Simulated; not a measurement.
# CsBa3: one candidate structure, part 3 of 3

Where does CsBa3 go from the start given, AlF3 type (R-3c, No. 167)?

DFT PBE, scalar-relativistic, plane waves, PAW. Earlier steps stand in the parts before.

**4. Full relaxation**

Input file input.yaml:

```yaml
crystal:
  lattice:
    - [5.8044531201, 3.3512025714, 4.8436407384]
    - [-5.8044531201, 3.3512025714, 4.8436407384]
    - [0.0, -6.7024051427, 4.8436407384]
  atoms:
    - { symbol: Cs, position: [0.5, 0.5, 0.5] }
    - { symbol: Cs, position: [0.0, 0.0, 0.0] }
    - { symbol: Ba, position: [0.9978744352, 0.5021255648, 0.75] }
    - { symbol: Ba, position: [0.75, 0.9978744352, 0.5021255648] }
    - { symbol: Ba, position: [0.5021255648, 0.75, 0.9978744352] }
    - { symbol: Ba, position: [0.0021255648, 0.4978744352, 0.25] }
    - { symbol: Ba, position: [0.25, 0.0021255648, 0.4978744352] }
    - { symbol: Ba, position: [0.4978744352, 0.25, 0.0021255648] }
basis:
  ecutwfc: 420
kpoints:
  mp_grid: { grid: [6, 6, 6] }
hamiltonian:
  xc: pbe
scf:
  occupations: { method: gaussian, width: 0.1 }
output:
  forces: true
  stress: true
  eigenvalues: true
relax:
  adjacent_minimum: "off"
  f_tol: 0.01
  max_steps: 80
  cell: { stress_tol: 0.05 }
```

On the command line:

```sh
$ dft run input.yaml --threads 1 --pin off --max-ram 2560MiB --backend cpu --events-out ev --progress --plain --runs-dir out
```

The log of the run, cut to the lines that bear on the results:

```text
Warning: RAYON_NUM_THREADS=1 ignored (pool sized by the plan → 1); use --threads N
[...]
Pseudopotentials: kind: paw
Pseudopotential: Cs, paw, valence charge 9, recommended cutoff 420 eV (normal), Cs.paw
Pseudopotential: Ba, paw, valence charge 10, recommended cutoff 420 eV (normal), Ba.paw
Functional definition: PBE
[...]
Crystal: 8 atoms, lattice volume = 565.308 Å³
[...]
    - { symbol: Cs, position: [0.0, 0.0, 0.0] }
    - { symbol: Ba, position: [0.9978744352000001, 0.5021255648, 0.7500000000000002] }
    - { symbol: Ba, position: [0.7499999999999998, 0.9978744351999997, 0.5021255648000003] }
    - { symbol: Ba, position: [0.5021255647999999, 0.7499999999999999, 0.9978744352] }
    - { symbol: Ba, position: [0.0021255647999999794, 0.49787443519999997, 0.25000000000000006] }
    - { symbol: Ba, position: [0.25, 0.002125564800000007, 0.4978744352000001] }
    - { symbol: Ba, position: [0.4978744352, 0.25, 0.0021255648000000626] }
```

Run time: 2 min. Hardware: 1 thread of Arm Neoverse V2, shared host; peak memory 1 GiB.

The steps of the relaxation:

| step | energy from step 1 (eV/cell) | largest force component (eV/Å) | pressure (GPa) | volume (Å³) |
| --- | --- | --- | --- | --- |
| 1 | 0.0000 | 0.0047 | 0.01 | 565.31 |
| 2 | 0.0000 | 0.0047 | 0.01 | 565.31 |

Step 1 is the start. Step 2 repeats the geometry before it on a plane-wave basis chosen anew for that cell, so its energy need not be comparable with the rows above.

Lengths and angles in the start's conventional setting:

|  | before | after | change |
| --- | --- | --- | --- |
| a (Å) | 11.609 | 11.609 | 0.0 % |
| b (Å) | 11.609 | 11.609 | 0.0 % |
| c (Å) | 14.531 | 14.531 | 0.0 % |
| volume (Å³/atom) | 70.66 | 70.66 | 0.0 % |
| shortest distance (Å) | 4.135 | 4.135 | 0.0 % |
| space group (0.01 Å) | R-3c | R-3c | same |

Forces and stress were held to the start's 12 operations: a distortion of lower symmetry was not tested.

**5. Changing settings: ecutwfc 400 eV**

input.yaml, as its differences from that of step 4:

```diff
@@ -15,3 +15,3 @@
 basis:
-  ecutwfc: 420
+  ecutwfc: "400 eV"
 kpoints:
@@ -24,4 +24,4 @@
   forces: true
+  eigenvalues: true
   stress: true
-  eigenvalues: true
 relax:
```

On the command line:

```sh
$ dft run input.yaml --threads 1 --pin off --max-ram 2560MiB --backend cpu --events-out ev --progress --plain --runs-dir out
```

The log of the run, cut to the lines that bear on the results:

```text
Warning: basis.ecutwfc = 400 eV is below the records' recommended 420 eV, and the density's cutoff is lower with it unless basis.ecutrho_ratio is high enough to keep the records' density cutoff: compare with a run at a higher cutoff
Warning: RAYON_NUM_THREADS=1 ignored (pool sized by the plan → 1); use --threads N
[...]
[... 4 set-up lines as earlier in the session ...]
[...]
  atoms:
    - { symbol: Cs, position: [0.49999999999999994, 0.49999999999999994, 0.5000000000000001] }
    - { symbol: Cs, position: [0.0, 0.0, 0.0] }
    - { symbol: Ba, position: [0.9978744352000001, 0.5021255648, 0.7500000000000002] }
    - { symbol: Ba, position: [0.7499999999999998, 0.9978744351999997, 0.5021255648000003] }
    - { symbol: Ba, position: [0.5021255647999999, 0.7499999999999999, 0.9978744352] }
    - { symbol: Ba, position: [0.0021255647999999794, 0.49787443519999997, 0.25000000000000006] }
    - { symbol: Ba, position: [0.25, 0.002125564800000007, 0.4978744352000001] }
    - { symbol: Ba, position: [0.4978744352, 0.25, 0.0021255648000000626] }
```

Wall time 1.9 min (1 thread of Arm Neoverse V2, shared host); peak memory 0.96 GiB.

| run | ending | energy change | pressure (GPa) | gap (eV) | force (eV/Å) | cycles | time |
| --- | --- | --- | --- | --- | --- | --- | --- |
| step 4 | converged | 0 | 0.0 | 0.00 | 0.00 | - | 2 min |
| variant | converged | 0.0 meV/atom | 0.0 | 0.00 | 0.00 | - | 1.9 min |

Changing the cutoff hardly moves the energy: 0.0 meV/atom.

**6. Results**

This closing draws on all 3 parts. Changes of volume or cell count from the first structure of part 1.

Formation energies count from the elements, computed with the same settings in runs not shown here.

| quantity | value |
| --- | --- |
| cell (conventional) | a = 11.609 Å, b = 11.609 Å, c = 14.531 Å, α = 90.00°, β = 90.00°, γ = 120.00° |
| space group | R-3c (No. 167) |
| volume | 70.66 Å³/atom |
| gap on the mesh | none (metal) |
| formation energy from the elements | +0.164 eV/atom |

In words: The space group stayed R-3c, and from the first guess the volume went from 66.20 to 70.66 Å³/atom. The formation energy of +0.16 eV/atom is positive, so the elements lie lower than this structure; another structure of the compound can lie lower.
